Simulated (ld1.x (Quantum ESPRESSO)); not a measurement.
**Pseudopotential generation for Pb: PAW, PBE**

Aim: build the potential from the settings below, then test how well it stands in for the atom: other configurations, scattering, ghost states and the plane-wave cutoff that it needs.

Method: ld1.x (Quantum ESPRESSO) 7.5, PBE, scalar-relativistic.

## Step 1: Settings

Typed settings, in words:

| Quantity | Value |
| --- | --- |
| element | lead (Pb, Z = 82) |
| type | PAW |
| frozen core | [Xe] 4f14 5d10 |
| valence charge | 4 |
| reference configuration | 6s2 6p2 |
| partial waves | 6s (bound): rcut 1.80, rcutus 2.10 bohr; 6s channel at -0.15 Ry: rcut 1.80, rcutus 2.10 bohr; 6p (bound): rcut 2.45, rcutus 2.80 bohr; 6p channel at 4.6 Ry: rcut 2.45, rcutus 2.80 bohr; 6d channel at 0.5 Ry: rcut 1.85, rcutus 2.15 bohr; 6d channel at 2.7 Ry: rcut 1.85, rcutus 2.15 bohr |
| local potential | all-electron potential smoothed inside 2.10 bohr (lloc = -2) |
| core correction | Bessel-smoothed model core inside 2.05 bohr |
| augmentation charge | PSQ, inside the norm-conserving radii |

## Step 2: Generating the potential

Pb.in

```
 &input
   title='Pb', zed=82., rel=1, dft='PBE', iswitch=3,
   config='[Xe] 4f14 5d10 6s2 6p2 6d-2',
   nld=3, rlderiv=3.05, eminld=-3.0, emaxld=5.0, deld=0.02
 /
 &inputp
   pseudotype=3, lpaw=.true., tm=.true., lloc=-2, rcloc=2.10,
   nlcc=.true., new_core_ps=.true., rcore=2.05,
   which_augfun='PSQ', rmatch_augfun_nc=.true.,
   file_pseudopw='Pb.UPF', file_wfcaegen='ae.wfc', file_wfcncgen='nc.wfc', file_beta='beta', file_chi='chi', file_wfcusgen='us.wfc'
 /
6
6S  1  0   2.00   0.00  1.80  2.10  0.0
6S  1  0   0.00  -0.15  1.80  2.10  0.0
6P  2  1   2.00   0.00  2.45  2.80  0.0
6P  2  1   0.00   4.60  2.45  2.80  0.0
6D  3  2  -2.00   0.50  1.85  2.15  0.0
6D  3  2  -2.00   2.70  1.85  2.15  0.0
 &test
   configts(1)='6s2 6p2'
 /
```

On the command line:

```sh
$ ld1.x < Pb.in > Pb.out
```

Output in Pb.out (without the banner and most projector matrices):

```text
     Program LD1 v.7.5
     --------------------------- All-electron run ----------------------------

     Pb
     scalar relativistic calculation

     atomic number is 82.00
     dft =PBE   lsd =0 sic =0 latt =0  beta=0.20 tr2=1.0E-14
     Exchange-correlation= PBE
                           (   1   4   3   4   0   0   0)
     mesh =1281 r(mesh) =  98.81810 a.u. xmin = -7.00 dx = 0.01250
     1 Ry =  13.60569312 eV, c = 137.03599908

     n l     nl                  e(Ry)          e(Ha)          e(eV)
     1 0     1S 1( 2.00)     -6478.0679     -3239.0339    -88138.6038
     2 0     2S 1( 2.00)     -1158.6573      -579.3286    -15764.3356
     2 1     2P 1( 6.00)      -993.6451      -496.8225    -13519.2297
     3 0     3S 1( 2.00)      -278.1385      -139.0693     -3784.2672
     3 1     3P 1( 6.00)      -230.8358      -115.4179     -3140.6813
     4 0     4S 1( 2.00)       -62.9731       -31.4865      -856.7923
     4 1     4P 1( 6.00)       -47.4752       -23.7376      -645.9325
     3 2     3D 1(10.00)      -182.6494       -91.3247     -2485.0723
     5 0     5S 1( 2.00)       -10.5956        -5.2978      -144.1611
     5 1     5P 1( 6.00)        -6.3087        -3.1544       -85.8346
     4 2     4D 1(10.00)       -29.5533       -14.7766      -402.0927
     4 3     4F 1(14.00)        -9.7674        -4.8837      -132.8923
     5 2     5D 1(10.00)        -1.5565        -0.7782       -21.1771
     6 0     6S 1( 2.00)        -0.8849        -0.4425       -12.0398
     6 1     6P 1( 2.00)        -0.2571        -0.1285        -3.4974

     final scf error:  3.7E-15 reached in  31 iterations

     Etot =  -41763.824751 Ry,  -20881.912375 Ha, -568225.783204 eV

     Ekin =   47222.243069 Ry,   23611.121535 Ha,  642491.347777 eV
     Encl = -104292.783425 Ry,  -52146.391713 Ha,-1418975.606225 eV
     Eh   =   16079.498780 Ry,    8039.749390 Ha,  218772.725967 eV
     Exc  =    -772.783175 Ry,    -386.391587 Ha,  -10514.250723 eV

     normalization and overlap integrals

     s(1S/1S) =  1.000000  <r> =   0.0160  <r2> =    0.0004  r(max) =   0.0099
     s(2S/2S) =  1.000000  <r> =   0.0676  <r2> =    0.0054  r(max) =   0.0575
     s(2P/2P) =  1.000000  <r> =   0.0614  <r2> =    0.0046  r(max) =   0.0476
     s(3S/3S) =  1.000000  <r> =   0.1745  <r2> =    0.0348  r(max) =   0.1601
     s(3P/3P) =  1.000000  <r> =   0.1765  <r2> =    0.0361  r(max) =   0.1622
     s(4S/4S) =  1.000000  <r> =   0.3842  <r2> =    0.1665  r(max) =   0.3609
     s(4P/4P) =  1.000000  <r> =   0.4100  <r2> =    0.1909  r(max) =   0.3842
     s(3D/3D) =  1.000000  <r> =   0.1599  <r2> =    0.0299  r(max) =   0.1311
     s(5S/5S) =  1.000000  <r> =   0.8534  <r2> =    0.8160  r(max) =   0.7932
     s(5P/5P) =  1.000000  <r> =   0.9771  <r2> =    1.0769  r(max) =   0.8766
     s(4D/4D) =  1.000000  <r> =   0.4310  <r2> =    0.2143  r(max) =   0.3890
     s(4F/4F) =  1.000000  <r> =   0.4539  <r2> =    0.2467  r(max) =   0.3520
     s(5D/5D) =  1.000000  <r> =   1.3050  <r2> =    1.9863  r(max) =   1.0707
     s(6S/6S) =  1.000000  <r> =   2.3105  <r2> =    6.0709  r(max) =   1.9509
     s(6P/6P) =  1.000000  <r> =   3.3779  <r2> =   13.3649  r(max) =   2.6665

     ------------------------ End of All-electron run ------------------------

     --------------------- Generating PAW atomic setup --------------------

      Generating local potential from pseudized AE potential:
      Matching radius rcloc =   2.1000
      Enforcing V''(0)=0 (lloc=-2)

      Local pseudo, rcloc= 2.103 Estimated cut-off energy=     7.35 Ry

      Computing core charge for nlcc:

       r > 2.05 : true rho core
      Core charge pseudized with two Bessel functions
      Integrated core pseudo-charge :  12.10
      Wfc-us  6S rcutus= 2.103  Estimated cut-off energy=    10.34 Ry
      Wfc-us  6S rcutus= 2.103  Estimated cut-off energy=    11.54 Ry
      Wfc-us  6P rcutus= 2.768  Estimated cut-off energy=     9.84 Ry
      Wfc-us  6P rcutus= 2.768  Estimated cut-off energy=     8.97 Ry
      Wfc-us  6D rcutus= 2.156  Estimated cut-off energy=    45.97 Ry
      Wfc-us  6D rcutus= 2.156  Estimated cut-off energy=    22.99 Ry

     Required augmentation: PSQ   radius:    2.800000

     Q pseudized with Bessel functions
     Expected ecutrho=     122.1562 due to l1=  2   l2=  2

     Estimated PAW energy = -776.746956 Ryd

     The PAW screened D coefficients
     1.25620     1.01794     0.00000     0.00000     0.00000     0.00000
     1.01794     0.82619     0.00000     0.00000     0.00000     0.00000
     0.00000     0.00000     0.41407     0.55495     0.00000     0.00000
     0.00000     0.00000     0.55495     0.70578     0.00000     0.00000
     0.00000     0.00000     0.00000     0.00000    -7.18179    -0.57634
     0.00000     0.00000     0.00000     0.00000    -0.57634     0.47852

     The PAW descreened D coefficients (US)
     0.70904     0.55666     0.00000     0.00000     0.00000     0.00000
     0.55666     0.43789     0.00000     0.00000     0.00000     0.00000
     0.00000     0.00000     0.22111     0.00832     0.00000     0.00000
     0.00000     0.00000     0.00832    -0.55420     0.00000     0.00000
     0.00000     0.00000     0.00000     0.00000   -10.56411     0.33204
     0.00000     0.00000     0.00000     0.00000     0.33204     1.17352

     ------------------- End of pseudopotential generation -------------------

     [... the all-electron block is printed once more ...]


     Computing logarithmic derivative in   3.04059
     Computing logarithmic derivative in   3.04059
     Computing the partial wave expansion
     R is outside the sphere for l=    0 j= 0.00
     R is outside the sphere for l=    0 j= 0.00
     R is outside the sphere for l=    1 j= 0.00
     R is outside the sphere for l=    1 j= 0.00
     R is outside the sphere for l=    2 j= 0.00
     R is outside the sphere for l=    2 j= 0.00

     ---------------------- Testing the pseudopotential ----------------------

     Pb
     scalar relativistic calculation

     atomic number is 82.00   valence charge is  4.00
     dft = SLA  PW   PBX  PBC   lsd =0 sic =0 latt =0  beta=0.20 tr2=1.0E-14
     mesh =1281 r(mesh) =  98.81810 xmin = -7.00 dx = 0.01250

     n l     nl             e AE (Ry)        e PS (Ry)    De AE-PS (Ry)
     1 0     6S   1( 2.00)       -0.88491       -0.88492        0.00000
     2 1     6P   1( 2.00)       -0.25706       -0.25706        0.00000

     eps = 7.8E-16  iter =  3

     Etot =  -41763.824751 Ry,  -20881.912375 Ha, -568225.783204 eV
     Etotps =  -776.746963 Ry,    -388.373482 Ha,  -10568.180814 eV

     Ekin =      22.574087 Ry,      11.287043 Ha,     307.136097 eV
     Encl =     -31.670368 Ry,     -15.835184 Ha,    -430.897304 eV
     Ehrt =       5.132491 Ry,       2.566245 Ha,      69.831093 eV
     Ecxc =    -772.783173 Ry,    -386.391586 Ha,  -10514.250700 eV
     (Ecc =     -15.715538 Ry,      -7.857769 Ha,    -213.820781 eV)

     ---------------------- End of pseudopotential test ----------------------
```

It took 2.2 s on 1 thread of Neoverse-V1, shared host. (Generation and the later configuration tests together.)

Partial waves on a coarse radial grid (AE all-electron, PS pseudo):

| r (bohr) | 6p AE | 6p PS | 6s AE | 6s PS |
| --- | --- | --- | --- | --- |
| 0.140 | -0.1071 | 0.0059 | -0.1661 | 0.0710 |
| 0.280 | 0.1445 | 0.0231 | 0.2368 | 0.1423 |
| 0.420 | 0.0787 | 0.0510 | 0.0441 | 0.2137 |
| 0.560 | -0.1259 | 0.0879 | -0.2813 | 0.2852 |
| 0.700 | -0.2447 | 0.1323 | -0.3769 | 0.3563 |
| 0.840 | -0.2476 | 0.1819 | -0.2658 | 0.4262 |
| 0.980 | -0.1714 | 0.2346 | -0.0555 | 0.4937 |
| 1.120 | -0.0569 | 0.2882 | 0.1718 | 0.5574 |
| 1.260 | 0.0672 | 0.3408 | 0.3723 | 0.6155 |
| 1.400 | 0.1847 | 0.3904 | 0.5291 | 0.6662 |
| 1.540 | 0.2880 | 0.4358 | 0.6405 | 0.7076 |
| 1.680 | 0.3744 | 0.4759 | 0.7114 | 0.7381 |
| 1.820 | 0.4439 | 0.5102 | 0.7487 | 0.7561 |
| 1.960 | 0.4978 | 0.5384 | 0.7599 | 0.7608 |
| 2.100 | 0.5378 | 0.5607 | 0.7516 | 0.7516 |
| 2.240 | 0.5660 | 0.5773 | 0.7290 | 0.7290 |
| 2.380 | 0.5840 | 0.5886 | 0.6967 | 0.6967 |
| 2.520 | 0.5937 | 0.5949 | 0.6581 | 0.6581 |
| 2.660 | 0.5964 | 0.5965 | 0.6158 | 0.6158 |
| 2.800 | 0.5935 | 0.5935 | 0.5718 | 0.5718 |
| 2.940 | 0.5860 | 0.5860 | 0.5275 | 0.5275 |
| 3.080 | 0.5749 | 0.5749 | 0.4841 | 0.4841 |
| 3.220 | 0.5610 | 0.5610 | 0.4422 | 0.4422 |
| 3.360 | 0.5448 | 0.5448 | 0.4024 | 0.4024 |
| 3.500 | 0.5271 | 0.5271 | 0.3650 | 0.3650 |
| 3.640 | 0.5082 | 0.5082 | 0.3300 | 0.3300 |

(Continued in part 2 of 2.)
